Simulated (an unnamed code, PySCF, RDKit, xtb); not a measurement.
# Which structure has the formula BNH4ClOF?

Given the formula BNH4ClOF and nothing else, which arrangement of the atoms is the most stable in the gas at 1000 K, and what are its properties?

Plan: many cheap relaxations first (GFN2-xTB), then density-functional screening, relaxation at PBE0-D3(BJ)/def2-SVP, vibrations and a final energy. The numbers are computed, not measured.

5 further runs of the same task are left out: 5 set aside as unsound or not needed.

## 1. Candidates

A program enumerates the bonding patterns with one Lewis structure each (two rings at most, one unusual centre or charged pair), with their diastereomers. That gives 4 candidates.

Candidates are built by distance geometry, with a force field where one applies, in up to four conformers (letters a to d).

## 2. First filter: tight binding

All 9 starts are relaxed the same way. One of them, c892a (enumerated, embedded by distance geometry and UFF), in full:

The input, start.xyz:

```xyz
9
c892a
B     -1.422561     0.483780     0.820086
Cl     0.393607     0.382729     1.155049
F     -2.127309     1.068181     1.946392
N     -1.631772     1.351769    -0.449442
O     -1.969782    -0.869176     0.548834
H     -2.659660     1.439016    -0.671550
H     -1.074528     1.006178    -1.246103
H     -1.269013     2.352651    -0.216056
H     -1.443693    -1.238932    -0.254312
```

Launch:

```console
$ xtb start.xyz --gfn 2 --opt
```

The log of the run, shortened:

```text
* xtb version 6.7.1
[...]
          :  # basis functions                  30          :
[...]
          :  # electrons                        32          :
[...]
          :  Hamiltonian                  GFN2-xTB          :
[...]
          :  net charge                          0          :
          :  unpaired electrons                  0          :
[...]
   *** convergence criteria satisfied after 15 iterations ***
[...]
   *** GEOMETRY OPTIMIZATION CONVERGED AFTER 18 ITERATIONS ***
[...]
   *** convergence criteria satisfied after 3 iterations ***
[...]
         ::                     SUMMARY                     ::
         :::::::::::::::::::::::::::::::::::::::::::::::::::::
         :: total energy             -19.660764740552 Eh    ::
         :: gradient norm              0.000758596847 Eh/a0 ::
         :: HOMO-LUMO gap              8.964388321442 eV    ::
         ::.................................................::
         :: SCC energy               -19.759272366661 Eh    ::
         :: -> isotropic ES            0.109384199835 Eh    ::
         :: -> anisotropic ES         -0.004222146354 Eh    ::
         :: -> anisotropic XC         -0.002945477525 Eh    ::
         :: -> dispersion             -0.004258147151 Eh    ::
         :: repulsion energy           0.098507626109 Eh    ::
         :: add. restraining           0.000000000000 Eh    ::
         :: total charge              -0.000000000000 e     ::
         :::::::::::::::::::::::::::::::::::::::::::::::::::::
[...]
        16        2.0000           -0.4046426             -11.0109 (HOMO)
        17                         -0.0752074              -2.0465 (LUMO)
[...]
     #   Z          covCN         q      C6AA      α(0)
     1   5          3.059     0.556    13.932     6.226
     2  17          0.831    -0.416   112.651    16.237
     3   9          0.727    -0.339    12.784     4.222
     4   7          3.323    -0.293    27.533     7.793
     5   8          1.595    -0.510    23.133     6.491
     6   1          0.860     0.227     0.978     1.549
     7   1          0.860     0.226     0.983     1.553
     8   1          0.860     0.232     0.956     1.532
     9   1          0.806     0.316     0.673     1.289
[...]
     #   Z sym  total        # sym  WBO       # sym  WBO       # sym  WBO
 ---------------------------------------------------------------------------
     1   5      3.360 --     5      1.072     3      0.929     2      0.793
                             4      0.554
     2  17      0.884 --     1      0.793
     3   9      1.025 --     1      0.929
     4   7      3.471 --     7      0.943     6      0.942     8      0.941
                             1      0.554
     5   8      2.061 --     1      1.072     9      0.881
     6   1      0.948 --     4      0.942
     7   1      0.949 --     4      0.943
     8   1      0.946 --     4      0.941
     9   1      0.900 --     5      0.881
 ---------------------------------------------------------------------------
[...]
molecular dipole:
                 x           y           z       tot (Debye)
 q only:       -0.683       0.737      -2.075
   full:       -0.616       0.834      -2.153       6.074
molecular quadrupole (traceless):
[...]
          | TOTAL ENERGY              -19.660764740552 Eh   |
          | GRADIENT NORM               0.000758596847 Eh/α |
          | HOMO-LUMO GAP               8.964388321442 eV   |
           -------------------------------------------------
[...]
```

## 3. Distinct minima at GFN2-xTB

9 of the 9 relaxations converged; 1 ended on a minimum already found. 8 distinct structures remain:

```
label  start         SMILES after     spin  energy (kcal/mol)        note
c892a  drawn  [NH3+][B@-](O)(F)Cl  singlet                0.0            
c538a  drawn            NB(F)Cl.O  singlet               13.4  fell apart
c637d  drawn   O[NH2+][B@H-](F)Cl  singlet               52.4            
c637b  drawn   O[NH2+][B@H-](F)Cl  singlet               54.3            
c921c  drawn    N[OH+][B@H-](F)Cl  singlet               60.6            
c637a  drawn   O[NH2+][B@H-](F)Cl  singlet               61.7            
c921b  drawn    N[OH+][B@H-](F)Cl  singlet               61.8            
c921a  drawn    N[OH+][B@H-](F)Cl  singlet               65.8
```

## 4. Screening with a density functional

A choice of the minima (the low ones first, few conformers of a pattern, up to a cap) and the lowest that fell apart get a single point at r2SCAN-D4/def2-SVP on the tight-binding geometry, and one at HF/STO-3G for comparison. The lowest singlets are also tried as triplets at the same geometry (label ending in t). The first, c892a:

The input, input.yaml:

```yaml
crystal:
  periodic: [false, false, false]
  atoms:
    - symbol: B
      position_ang: [-1.430550, 0.345692, 0.831411]
    - symbol: Cl
      position_ang: [0.406987, 0.318415, 0.990702]
    - symbol: F
      position_ang: [-2.039898, 1.024870, 1.836178]
    - symbol: N
      position_ang: [-1.630078, 1.494410, -0.487682]
    - symbol: O
      position_ang: [-2.039852, -0.824360, 0.454420]
    - symbol: H
      position_ang: [-2.592452, 1.440223, -0.809172]
    - symbol: H
      position_ang: [-0.981128, 1.285788, -1.240349]
    - symbol: H
      position_ang: [-1.437917, 2.417036, -0.107643]
    - symbol: H
      position_ang: [-1.459823, -1.525878, 0.165033]
basis:
  gaussian:
    orbitals: def2-SVP
hamiltonian:
  xc: {name: r2SCAN}
  dispersion: d4
scf:
  lower_state_search: off
output: {orbitals: {seedname: orbitals}}
```

Launch:

```console
$ dft run input.yaml --threads 1 --pin off --max-ram 2610MiB --events-out events.jsonl --progress --plain --runs-dir runs
```

The log of the run, shortened:

```text
Warning: RAYON_NUM_THREADS=1 ignored (pool sized by the plan → 1); use --threads N
Functional definition: r2SCAN
  name "r2SCAN"
[...]
1044 factors; their error is unknown
[...]
mean field -19509.54874434 eV, -716.9626923073 hartree, gradient 4.5e-6 eV, S^2 0.000000; 0 other end points of the search recorded, 0 dependent functions left out
reference -19509.54875240 eV, -716.9626926036 hartree; 25, 25 occupied and 69, 69 virtual orbitals, 1044 factors
Total energy: -19509.58950819 eV, -716.9641903511 hartree
Checks for a lower state left out: stability, starts, cluster_reference, orbital_swaps, neighbouring_geometries, increment
```

Wall time 2.3 s (1 thread of Arm Neoverse V2, shared host).

Relative energies in kcal/mol, each column from its lowest structure that stays in one piece:

```
 label               SMILES     spin  GFN2-xTB  HF/STO-3G  r2SCAN-D4/def2-SVP
 c892a  [NH3+][B@-](O)(F)Cl  singlet       0.0        0.0                 0.0
 c538a            NB(F)Cl.O  singlet      13.4       27.9                21.9
 c637d   O[NH2+][B@H-](F)Cl  singlet      52.4       53.7                77.0
 c637b   O[NH2+][B@H-](F)Cl  singlet      54.3       55.4                77.3
 c921c    N[OH+][B@H-](F)Cl  singlet      60.6       59.4                91.3
c892at  [NH3+][B@-](O)(F)Cl  triplet         –          –               176.8
c637dt   O[NH2+][B@H-](F)Cl  triplet         –          –               242.9
```

## 5. Relaxing the best candidates

3 candidates are relaxed at PBE0-D3(BJ)/def2-SVP (chosen among the lowest in one piece). The first, c892a:

input.yaml: that of step 4 with these lines changed.

```diff
@@ -9,3 +9,3 @@
       position_ang: [-2.039898, 1.024870, 1.836178]
-    - symbol: N
+    - symbol: "N"
       position_ang: [-1.630078, 1.494410, -0.487682]
@@ -25,6 +25,7 @@
 hamiltonian:
-  xc: {name: r2SCAN}
-  dispersion: d4
+  xc: pbe0
+  dispersion: d3bj
 scf:
   lower_state_search: off
-output: {orbitals: {seedname: orbitals}}
+relax:
+  f_tol: 0.003
```

Launch:

```console
$ dft run input.yaml --threads 1 --pin off --max-ram 2610MiB --events-out events.jsonl --progress --plain --runs-dir runs
```

The log of the run, shortened:

```text
Warning: RAYON_NUM_THREADS=1 ignored (pool sized by the plan → 1); use --threads N
[...]
Functional definition: PBE0
  name "PBE0"
[...]
995 factors; integrals over basis functions are off by at most 4.3e-4 eV
[...]
mean field -19502.29782085 eV, -716.6962257839 hartree, gradient 5.0e-6 eV, S^2 0.000000; 0 other end points of the search recorded, 0 dependent functions left out
[...]
reference -19502.29784204 eV, -716.6962265626 hartree; 25, 25 occupied and 69, 69 virtual orbitals, 995 factors
relax step   1: F+E_penalty+E_count = -19502.44690670 eV  Δ(F+E_penalty+E_count) = +0.000e0 eV  max|allowed force component| = 6.635e-1 eV/Å  Δτ_max = 0.0000 Å  (15 SCF iters, accepted)
[...]
relax step   4: F+E_penalty+E_count = -19502.51551570 eV  Δ(F+E_penalty+E_count) = -2.726e-2 eV  max|allowed force component| = 5.881e-1 eV/Å  Δτ_max = 0.2000 Å  (19 SCF iters, accepted)
[...]
Atom 0 at    -1.389850     0.365572     0.691668 Å, force    -0.001508     0.000431    -0.002173 eV/Å
Atom 1 at     0.461484     0.431406     0.983501 Å, force    -0.001834    -0.000326     0.000505 eV/Å
Atom 2 at    -2.069678     0.818205     1.799910 Å, force     0.001618    -0.000601    -0.000051 eV/Å
Atom 3 at    -1.634253     1.507222    -0.452058 Å, force     0.000838    -0.000032     0.000452 eV/Å
Atom 4 at    -1.861999    -0.802925     0.084651 Å, force     0.001093    -0.000179     0.001070 eV/Å
Atom 5 at    -2.623090     1.530825    -0.710363 Å, force    -0.000056    -0.000077     0.000066 eV/Å
Atom 6 at    -1.078438     1.279462    -1.277186 Å, force    -0.000339    -0.000033     0.000168 eV/Å
Atom 7 at    -1.348693     2.423161    -0.104540 Å, force     0.000065     0.000163    -0.000049 eV/Å
Atom 8 at    -1.660196    -1.576732     0.617315 Å, force     0.000123     0.000654     0.000013 eV/Å
Dipole moment:    -0.380885     0.536751    -0.812368 e Å
Checks for a lower state left out: stability, starts, cluster_reference, orbital_swaps, neighbouring_geometries, increment
```

Wall time 44 s (1 thread of Arm Neoverse V2, shared host).

Energy change by step (eV): 0.0000, -0.0271, -0.0413, -0.0686, -0.0587, -0.1014, -0.1121, -0.1136, -0.1113, -0.1163, -0.1169, -0.1172, -0.1173, -0.1173, -0.1173.

After the run. Bond lengths: B1–Cl2 1.875 Å, B1–F3 1.377 Å, B1–N4 1.634 Å, B1–O5 1.399 Å, N4–H6 1.022 Å, N4–H7 1.021 Å, N4–H8 1.020 Å, O5–H9 0.961 Å. Some angles: Cl2–B1–F3 110.5°, Cl2–B1–N4 103.4°, Cl2–B1–O5 115.5°, F3–B1–N4 105.1°, F3–B1–O5 117.2°, N4–B1–O5 103.3°, B1–N4–H6 109.7°, B1–N4–H7 109.2°, B1–N4–H8 110.3°, B1–O5–H9 111.2°.

## 6. After refinement

```
label     spin  r2SCAN-D4/def2-SVP (kcal/mol)  PBE0-D3(BJ)/def2-SVP, relaxed (kcal/mol)  time
c892a  singlet                            0.0                                       0.0  44 s
c637d  singlet                           77.0                                      76.7  29 s
c637b  singlet                           77.3                                      77.4  26 s
```

c892a: Bond lengths: B1–Cl2 1.875 Å, B1–F3 1.377 Å, B1–N4 1.634 Å, B1–O5 1.399 Å, N4–H6 1.022 Å, N4–H7 1.021 Å, N4–H8 1.020 Å, O5–H9 0.961 Å. Some angles: Cl2–B1–F3 110.5°, Cl2–B1–N4 103.4°, Cl2–B1–O5 115.5°, F3–B1–N4 105.1°, F3–B1–O5 117.2°, N4–B1–O5 103.3°, B1–N4–H6 109.7°, B1–N4–H7 109.2°, B1–N4–H8 110.3°, B1–O5–H9 111.2°.

c637d: Bond lengths: B1–Cl2 1.869 Å, B1–F3 1.369 Å, B1–N4 1.639 Å, N4–O5 1.382 Å, O5–H6 0.983 Å, N4–H7 1.024 Å, N4–H8 1.029 Å, B1–H9 1.214 Å. Some angles: Cl2–B1–F3 113.3°, Cl2–B1–N4 102.1°, F3–B1–N4 103.1°, B1–N4–O5 115.7°, Cl2–B1–H9 112.4°, F3–B1–H9 116.6°, N4–B1–H9 107.7°, B1–N4–H7 108.6°, B1–N4–H8 108.3°, O5–N4–H7 106.6°.

c637b: Bond lengths: B1–Cl2 1.838 Å, B1–F3 1.390 Å, B1–N4 1.638 Å, N4–O5 1.386 Å, O5–H6 0.977 Å, N4–H7 1.029 Å, N4–H8 1.023 Å, B1–H9 1.214 Å. Some angles: Cl2–B1–F3 113.8°, Cl2–B1–N4 102.8°, F3–B1–N4 101.6°, B1–N4–O5 112.2°, Cl2–B1–H9 114.1°, F3–B1–H9 114.8°, N4–B1–H9 108.0°, B1–N4–H7 108.9°, B1–N4–H8 110.5°, O5–N4–H7 110.1°.

## 7. Are they minima? Harmonic frequencies

The lowest few in one piece go on as finalists. Harmonic vibrations at PBE0-D3(BJ)/def2-SVP test each finalist and give the zero-point energy and the thermal terms. The first, c892a:

The input, input.yaml:

```yaml
crystal:
  periodic: [false, false, false]
  atoms:
    - {symbol: B, position_ang: [-1.389850, 0.365572, 0.691668]}
    - {symbol: Cl, position_ang: [0.461484, 0.431406, 0.983501]}
    - {symbol: F, position_ang: [-2.069678, 0.818205, 1.799910]}
    - {symbol: N, position_ang: [-1.634253, 1.507222, -0.452058]}
    - {symbol: O, position_ang: [-1.861999, -0.802925, 0.084651]}
    - {symbol: H, position_ang: [-2.623090, 1.530825, -0.710363]}
    - {symbol: H, position_ang: [-1.078438, 1.279462, -1.277186]}
    - {symbol: H, position_ang: [-1.348693, 2.423161, -0.104540]}
    - {symbol: H, position_ang: [-1.660196, -1.576732, 0.617315]}
basis:
  gaussian:
    orbitals: def2-SVP
total_charge: 0
hamiltonian:
  xc: {name: PBE0}
  dispersion: d3bj
scf:
  lower_state_search: off
phonons: {}
```

Launch:

```console
$ dft run input.yaml --threads 1 --pin off --max-ram 2610MiB --events-out events.jsonl --progress --plain --runs-dir runs
```

The log of the run, shortened:

```text
Warning: RAYON_NUM_THREADS=1 ignored (pool sized by the plan → 1); use --threads N
[... 2 set-up lines as earlier in the session ...]
[...]
992 factors; integrals over basis functions are off by at most 4.7e-4 eV
[...]
mean field -19502.41541010 eV, -716.7005471093 hartree, gradient 4.5e-6 eV, S^2 0.000000; 0 other end points of the search recorded, 0 dependent functions left out
[...]
reference -19502.41543084 eV, -716.7005478715 hartree; 25, 25 occupied and 69, 69 virtual orbitals, 992 factors
[...]
992 factors; integrals over basis functions are off by at most 4.7e-4 eV
mean field -19502.41531309 eV, -716.7005435440 hartree, gradient 2.1e-6 eV, S^2 0.000000; 0 other end points of the search recorded, 0 dependent functions left out
[...]
reference -19502.41533383 eV, -716.7005443062 hartree; 25, 25 occupied and 69, 69 virtual orbitals, 992 factors
[...]
992 factors; integrals over basis functions are off by at most 4.7e-4 eV
[...]
Atom 2 at    -2.069678     0.818205     1.799910 Å, force     0.001628    -0.000669    -0.000116 eV/Å
Atom 3 at    -1.634253     1.507222    -0.452058 Å, force     0.000758     0.000272     0.000176 eV/Å
Atom 4 at    -1.861999    -0.802925     0.084651 Å, force     0.001007    -0.000198     0.001053 eV/Å
Atom 5 at    -2.623090     1.530825    -0.710363 Å, force    -0.000050    -0.000101     0.000119 eV/Å
Atom 6 at    -1.078438     1.279462    -1.277186 Å, force    -0.000300    -0.000253     0.000436 eV/Å
Atom 7 at    -1.348693     2.423161    -0.104540 Å, force     0.000032     0.000176    -0.000038 eV/Å
Atom 8 at    -1.660196    -1.576732     0.617315 Å, force     0.000152     0.000684    -0.000006 eV/Å
Dipole moment:    -0.380885     0.536749    -0.812368 e Å
Vibrations: 107.41 188.49 256.23 299.82 356.86 388.98 446.17 587.90 705.11 836.57 855.98 1066.30 1110.24 1292.39 1301.81 1596.04 1604.89 3486.83 3617.17 3632.13 3941.49 cm⁻¹, zero-point energy 1.715869 eV
Checks for a lower state left out: stability, starts, cluster_reference, orbital_swaps, neighbouring_geometries, increment
```

Run time: 1.9 min. Hardware: 1 thread of Arm Neoverse V2, shared host.

## 8. Thermal terms of the finalists

At 1000 K and 1 atm, ideal gas, rigid rotor and harmonic oscillator:

```
label               SMILES     spin  point group  lowest mode (cm⁻¹)  zero-point (kcal/mol)  G − E (kcal/mol)
c892a  [NH3+][B@-](O)(F)Cl  singlet           C1                 107                   39.6             -51.3
c637d   O[NH2+][B@H-](F)Cl  singlet           C1                 115                   39.5             -48.1
c637b   O[NH2+][B@H-](F)Cl  singlet           C1                 101                   39.6             -48.3
```

Chiral structures get −RT ln 2 for their mirror image.

## 9. Energies at the top level

Each finalist gets a single point at CCSD(T)/def2-SVP + MP2/def2-TZVPP - MP2/def2-SVP.

c892a, CCSD(T)/def2-SVP:

input.yaml: that of step 7 with these lines changed.

```diff
@@ -6,3 +6,3 @@
     - {symbol: F, position_ang: [-2.069678, 0.818205, 1.799910]}
-    - {symbol: N, position_ang: [-1.634253, 1.507222, -0.452058]}
+    - {symbol: "N", position_ang: [-1.634253, 1.507222, -0.452058]}
     - {symbol: O, position_ang: [-1.861999, -0.802925, 0.084651]}
@@ -15,8 +15,4 @@
     orbitals: def2-SVP
-total_charge: 0
-hamiltonian:
-  xc: {name: PBE0}
-  dispersion: d3bj
-scf:
-  lower_state_search: off
-phonons: {}
+correlation:
+  method: ccsd_t
+  frozen_orbitals: {"N": 1, B: 1, H: 0, F: 1, Cl: 5, O: 1}
```

Launch:

```console
$ dft run input.yaml --threads 1 --pin off --max-ram 2610MiB --events-out events.jsonl --progress --plain --runs-dir runs
```

The log of the run, shortened:

```text
Warning: RAYON_NUM_THREADS=1 ignored (pool sized by the plan → 1); use --threads N
Functional definition: HF
  name "HF"
[...]
907 factors; integrals over basis functions are off by at most 1.2e-3 eV
[...]
mean field -19459.09463213 eV, -715.1085378825 hartree, gradient 1.1e-6 eV, S^2 0.000000; 0 other end points of the search recorded, 0 dependent functions left out
9 core orbitals not correlated: weight in the atoms' cores, before any rotation towards them, 1.000 or more for the frozen orbitals, at most 0.000 for the correlated occupied ones
reference -19459.09463213 eV, -715.1085378825 hartree; 16, 16 occupied and 69, 69 virtual orbitals, 907 factors
second order -21.11716977 eV of doubles, -0.00000000 eV of singles
cycle   1  -21.55686098 eV  change   -4.4e-1 eV  update   8.6e-2
[...]
cycle   9  -22.05082593 eV  change    2.3e-6 eV  update   9.2e-6
perturbative correction -0.45466615 eV, -0.0167086729 hartree
Total energy: -19481.60012421 eV, -715.9355994618 hartree
```

Wall time 9.6 s (1 thread of Arm Neoverse V2, shared host).

## 10. c892a at MP2/def2-TZVPP

input.yaml: that of step 9 with these lines changed.

```diff
@@ -13,6 +13,3 @@
 basis:
-  gaussian:
-    orbitals: def2-SVP
-correlation:
-  method: ccsd_t
-  frozen_orbitals: {"N": 1, B: 1, H: 0, F: 1, Cl: 5, O: 1}
+  gaussian: {orbitals: def2-TZVPP}
+correlation: {method: mp2, frozen_orbitals: {"N": 1, B: 1, H: 0, F: 1, Cl: 5, O: 1}}
```

Launch:

```console
$ dft run input.yaml --threads 1 --pin off --max-ram 2610MiB --events-out events.jsonl --progress --plain --runs-dir runs
```

The log of the run:

```text
Warning: RAYON_NUM_THREADS=1 ignored (pool sized by the plan → 1); use --threads N
[... 2 set-up lines as earlier in the session ...]
  exchange = exact_x
  correlation = 0
1357 factors; integrals over basis functions are off by at most 8.9e-4 eV
mean field evaluation 1: about -19467.5812 eV, gradient 4.7e1 eV
mean field evaluation 2: about -19467.7569 eV, gradient 4.7e1 eV
mean field evaluation 4: about -19471.7537 eV, gradient 3.5e0 eV
mean field evaluation 8: about -19471.8020 eV, gradient 2.7e-1 eV
mean field -19471.80224572 eV, -715.5755340686 hartree, gradient 1.9e-6 eV, S^2 0.000000; 0 other end points of the search recorded, 0 dependent functions left out
9 core orbitals not correlated: weight in the atoms' cores, before any rotation towards them, 1.000 or more for the frozen orbitals, at most 0.000 for the correlated occupied ones
reference -19471.80224572 eV, -715.5755340686 hartree; 16, 16 occupied and 197, 197 virtual orbitals, 1357 factors
second order -27.61835979 eV of doubles, -0.00000000 eV of singles
Total energy: -19499.42060550 eV, -716.5904900703 hartree
```

It took 6.3 s on 1 thread of Arm Neoverse V2, shared host.

## 11. c637d at CCSD(T)/def2-SVP

The input, input.yaml:

```yaml
crystal:
  periodic: [false, false, false]
  atoms:
    - {symbol: B, position_ang: [-1.134573, -0.751314, 0.223147]}
    - {symbol: Cl, position_ang: [-2.671230, 0.312916, 0.205348]}
    - {symbol: F, position_ang: [-1.248850, -1.880085, -0.542343]}
    - {symbol: N, position_ang: [-0.072249, 0.166477, -0.622296]}
    - {symbol: O, position_ang: [-0.042408, 1.507427, -0.289120]}
    - {symbol: H, position_ang: [-0.965872, 1.661729, 0.010993]}
    - {symbol: H, position_ang: [0.871962, -0.195723, -0.462241]}
    - {symbol: H, position_ang: [-0.277183, 0.057959, -1.625193]}
    - {symbol: H, position_ang: [-0.686436, -0.896894, 1.341732]}
basis:
  gaussian: {orbitals: def2-SVP}
correlation: {method: ccsd_t, frozen_orbitals: {"N": 1, B: 1, H: 0, F: 1, Cl: 5, O: 1}}
```

Launch:

```console
$ dft run input.yaml --threads 1 --pin off --max-ram 2610MiB --events-out events.jsonl --progress --plain --runs-dir runs
```

The log of the run, shortened:

```text
Warning: RAYON_NUM_THREADS=1 ignored (pool sized by the plan → 1); use --threads N
[... 2 set-up lines as earlier in the session ...]
[...]
909 factors; integrals over basis functions are off by at most 1.2e-3 eV
[...]
mean field -19455.42412573 eV, -714.9736492606 hartree, gradient 2.4e-6 eV, S^2 0.000000; 0 other end points of the search recorded, 0 dependent functions left out
9 core orbitals not correlated: weight in the atoms' cores, before any rotation towards them, 1.000 or more for the frozen orbitals, at most 0.000 for the correlated occupied ones
reference -19455.42412573 eV, -714.9736492606 hartree; 16, 16 occupied and 69, 69 virtual orbitals, 909 factors
second order -21.21014435 eV of doubles, -0.00000000 eV of singles
cycle   1  -21.69794250 eV  change   -4.9e-1 eV  update   9.0e-2
[...]
cycle   9  -22.24959650 eV  change    2.0e-7 eV  update   1.4e-5
perturbative correction -0.49626215 eV, -0.0182372975 hartree
Total energy: -19478.16998438 eV, -715.8095441481 hartree
```

Wall time 9.6 s (1 thread of Arm Neoverse V2, shared host).

[end of part 1 of 2]
